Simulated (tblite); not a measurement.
**SnH2ICl (SMILES [Cl][SnH2][I]): GFN2-xTB**

Aim: the vertical singlet–triplet gap of SnH2ICl at GFN2-xTB, from 2 runs. 

The results are computed with tblite 0.8.0.

20 further runs of the same task are left out: 20 set aside as unsound or not needed.

## 1. The molecule

The species is SnH2ICl (5 atoms), meant as a singlet with charge 0. SMILES: `[Cl][SnH2][I]`. The shape is that of a PBE0-D4/def2-TZVP optimisation.

Bond lengths: Cl1–Sn2 2.323 Å, Sn2–I3 2.665 Å, Sn2–H4 1.698 Å, Sn2–H5 1.698 Å. Angles: Cl1–Sn2–I3 107.6°, Cl1–Sn2–H4 106.9°, Cl1–Sn2–H5 106.9°, I3–Sn2–H4 109.2°, I3–Sn2–H5 109.2°, H4–Sn2–H5 116.7°.

## 2. Energy and gradient at GFN2-xTB

File script.py:

```python
"""GFN2-xTB energy and gradient"""
import json
import numpy as np
from tblite.interface import Calculator

symbols = ["Cl", "Sn", "I", "H", "H"]
numbers = np.array([17, 50, 53, 1, 1])
positions = np.array([  # bohr
    [-3.743547, 1.438837, 1.166339],
    [0.074077, 0.004913, -0.457692],
    [2.835156, -1.676754, 3.403775],
    [-0.607169, -2.444739, -2.414125],
    [1.535780, 2.538280, -1.776343],
])

xtb = Calculator("GFN2-xTB", numbers, positions, charge=0, uhf=0)
xtb.set("accuracy", 0.1)
xtb.add("spin-polarization", 1.0)
res = xtb.singlepoint()

print(f"Energy: {res.get('energy') * 627.5095:.8f} kcal/mol")
eps = np.atleast_2d(res.get("orbital-energies")) * 27.211386
occ = np.atleast_2d(res.get("orbital-occupations"))
filled = occ.sum(axis=0) if eps.shape[0] == 1 else occ[0]
homo = np.nonzero(filled > 0.5)[0].max()
print(f"HOMO {eps[0, homo]:.4f} eV")
if homo + 1 < eps.shape[1]:
    print(f"LUMO {eps[0, homo + 1]:.4f} eV, gap {eps[0, homo + 1] - eps[0, homo]:.4f} eV")
mu = res.get("dipole") * 2.541746
print(f"dipole: {np.linalg.norm(mu):.4f} D, components " + " ".join(f"{c:.4f}" for c in mu))
q = res.get("charges")
g = res.get("gradient")
print("atom     charge      dE/dx        dE/dy        dE/dz   (Eh/bohr)")
for i, s in enumerate(symbols):
    print(f"{s:<2}{i + 1:<3} {q[i]:9.4f} {g[i, 0]:12.7f} {g[i, 1]:12.7f} {g[i, 2]:12.7f}")
print(f"gradient norm {np.linalg.norm(g):.6f} Eh/bohr")
out = {k: np.asarray(res.get(k)).tolist() for k in ("energy", "gradient", "charges", "dipole", "orbital-energies", "orbital-occupations")}
out.update(symbols=symbols, positions=(positions * 0.529177210903).tolist())
json.dump(out, open("results.json", "w"))
```

On the command line:

```console
$ python script.py
```

What it wrote:

```text
------------------------------------------------------------
  cycle        total energy    energy error   density error
------------------------------------------------------------
      1     -11.43603229624  -1.1448611E+01   3.5589770E-01
      2     -11.22729402692   2.0873827E-01   4.9000483E-01
      3     -11.55010982265  -3.2281580E-01   1.1058816E-01
      4     -11.53786101398   1.2248809E-02   1.5745500E-01
      5     -11.55551927900  -1.7658265E-02   8.2910170E-02
      6     -11.55478446261   7.3481639E-04   7.6790282E-02
      7     -11.56024732810  -5.4628655E-03   5.6962887E-03
      8     -11.56018598830   6.1339797E-05   9.3272850E-03
      9     -11.56029350074  -1.0751244E-04   2.4977208E-03
     10     -11.56030153603  -8.0352913E-06   5.8899761E-04
     11     -11.56030272280  -1.1867687E-06   3.5428924E-04
     12     -11.56030287245  -1.4965140E-07   4.7269843E-04
     13     -11.56030313538  -2.6292354E-07   9.2863784E-05
     14     -11.56030313366   1.7175044E-09   6.3968697E-05
     15     -11.56030313661  -2.9552432E-09   1.3806180E-05
     16     -11.56030313691  -2.9941738E-10   5.6138729E-06
     17     -11.56030313695  -3.1596059E-11   2.0841953E-06
     18     -11.56030313695  -6.2545524E-12   4.4088262E-07
------------------------------------------------------------

 total:                                   0.008 sec
Energy: -7254.20004132 kcal/mol
HOMO -11.7511 eV
LUMO -8.2387 eV, gap 3.5124 eV
dipole: 4.6066 D, components -1.0718 1.0191 -4.3627
atom     charge      dE/dx        dE/dy        dE/dz   (Eh/bohr)
Cl1     -0.2194   -0.0045441    0.0017705    0.0014384
Sn2      0.2781    0.0088982   -0.0031421   -0.0054471
I 3     -0.1050   -0.0004861    0.0001546    0.0004265
H 4      0.0232   -0.0019151    0.0006537    0.0018001
H 5      0.0231   -0.0019528    0.0005633    0.0017821
gradient norm 0.012636 Eh/bohr
```

Wall time 0.19 s (1 thread of Intel Xeon at 2.70GHz, shared host).

## 3. The triplet at the same level

File molecule.xyz:

```xyz
5

Cl    -1.981000     0.761400     0.617200
Sn     0.039200     0.002600    -0.242200
I      1.500300    -0.887300     1.801200
H     -0.321300    -1.293700    -1.277500
H      0.812700     1.343200    -0.940000
```

File xtb_job.py:

```python
# GFN2-xTB energy and gradient with ASE
import json
import numpy as np
from ase.io import read
from tblite.ase import TBLite
from ase.units import Hartree
from ase.units import Debye

mol = read("molecule.xyz")
start = mol.get_positions()

mol.calc = TBLite(
    method="GFN2-xTB",
    charge=0,
    multiplicity=3,
    accuracy=0.1,
    spin_polarization=1.0,
)
print(f"Potential energy: {mol.get_potential_energy() / Hartree:.6f} Eh")
print(f"Dipole: {np.linalg.norm(mol.get_dipole_moment()) / Debye:.4f} D")
print("Charges:", np.round(mol.get_charges(), 4))
print("Forces (eV/angstrom):")
for a, F in zip(mol, mol.get_forces()):
    print(f"{a.symbol:<2} {F[0]:11.6f} {F[1]:11.6f} {F[2]:11.6f}")
json.dump(dict(energy=mol.get_potential_energy(), forces=mol.get_forces().tolist(), dipole=mol.get_dipole_moment().tolist(), charges=mol.get_charges().tolist(),
               symbols=mol.get_chemical_symbols(), start=start.tolist(), final=mol.positions.tolist()), open("results.json", "w"))
```

On the command line:

```console
$ python xtb_job.py
```

What it wrote:

```text
------------------------------------------------------------
  cycle        total energy    energy error   density error
------------------------------------------------------------
      1     -11.29531200880  -1.1307891E+01   3.2373675E-01
      2     -10.85909534275   4.3621667E-01   4.8650351E-01
      3     -11.38057818985  -5.2148285E-01   1.8911436E-01
      4     -11.39597564843  -1.5397459E-02   2.6536604E-01
      5     -11.38173928678   1.4236362E-02   1.4715577E-01
      6     -11.42450324601  -4.2763959E-02   1.1819764E-01
      7     -11.43256794146  -8.0646955E-03   5.1666541E-02
      8     -11.43292410381  -3.5616235E-04   5.2458661E-02
      9     -11.42303586647   9.8882373E-03   1.0926444E-01
     10     -11.42553604319  -2.5001767E-03   9.8320216E-02
     11     -11.43236648695  -6.8304438E-03   6.4934721E-02
     12     -11.43252931967  -1.6283272E-04   7.9616655E-02
     13     -11.43231464716   2.1467251E-04   4.5893047E-02
     14     -11.43310549295  -7.9084578E-04   3.3820201E-02
     15     -11.43346433988  -3.5884694E-04   2.1785105E-02
     16     -11.43376226295  -2.9792307E-04   1.3013599E-02
     17     -11.43382871440  -6.6451450E-05   8.3115408E-03
     18     -11.43388098077  -5.2266366E-05   2.1325447E-03
     19     -11.43387982020   1.1605675E-06   2.0320134E-03
     20     -11.43388133498  -1.5147824E-06   9.2805851E-04
     21     -11.43388077086   5.6411661E-07   1.1707308E-03
     22     -11.43388165757  -8.8670265E-07   6.5552396E-04
     23     -11.43388199940  -3.4183474E-07   1.9520602E-04
     24     -11.43388200280  -3.3939997E-09   1.0950242E-04
     25     -11.43388200331  -5.1530158E-10   5.3103756E-05
     26     -11.43388200390  -5.8519944E-10   1.6847248E-05
     27     -11.43388200387   2.2902569E-11   9.6865118E-06
     28     -11.43388200390  -3.0336622E-11   5.2210443E-06
     29     -11.43388200391  -4.9453774E-12   2.3882870E-06
     30     -11.43388200391  -1.6413537E-12   8.1670354E-07
------------------------------------------------------------

 total:                                   0.020 sec
Potential energy: -11.433882 Eh
Dipole: 3.9124 D
Charges: [-0.1813  0.3123 -0.0352 -0.0479 -0.0479]
Forces (eV/angstrom):
Cl   -1.719801    0.666352    0.572068
Sn   -0.284885   -0.043038    1.297634
I     1.275752   -0.756687    1.625089
H    -0.687256   -2.378970   -2.060556
H     1.416190    2.512343   -1.434235
```

It took 0.83 s on 1 thread of Intel Xeon at 2.70GHz, shared host.

## 4. Results

Level: GFN2-xTB.

| quantity | value |
| --- | --- |
| singlet: total energy | -11.56030 Eh |
| singlet: dipole moment | 4.61 D |
| singlet: HOMO energy | -11.75 eV |
| singlet: LUMO energy | -8.24 eV |
| singlet: HOMO–LUMO gap | 3.51 eV |
| singlet: largest force on an atom | 0.560 eV/Å |
| triplet: total energy | -11.43388 Eh |
| triplet: dipole moment | 3.91 D |
| triplet: largest force on an atom | 3.221 eV/Å |
| vertical energy of the triplet above the singlet | 3.440 eV |

**Reading.** At this shape the triplet lies 3.44 eV (79 kcal/mol) above the singlet. The largest force (singlet) is 0.56 eV/Å: the shape isn't a stationary point for this species at this level. Mulliken charges (singlet) run from -0.22 on Cl1 to +0.28 on Sn2.
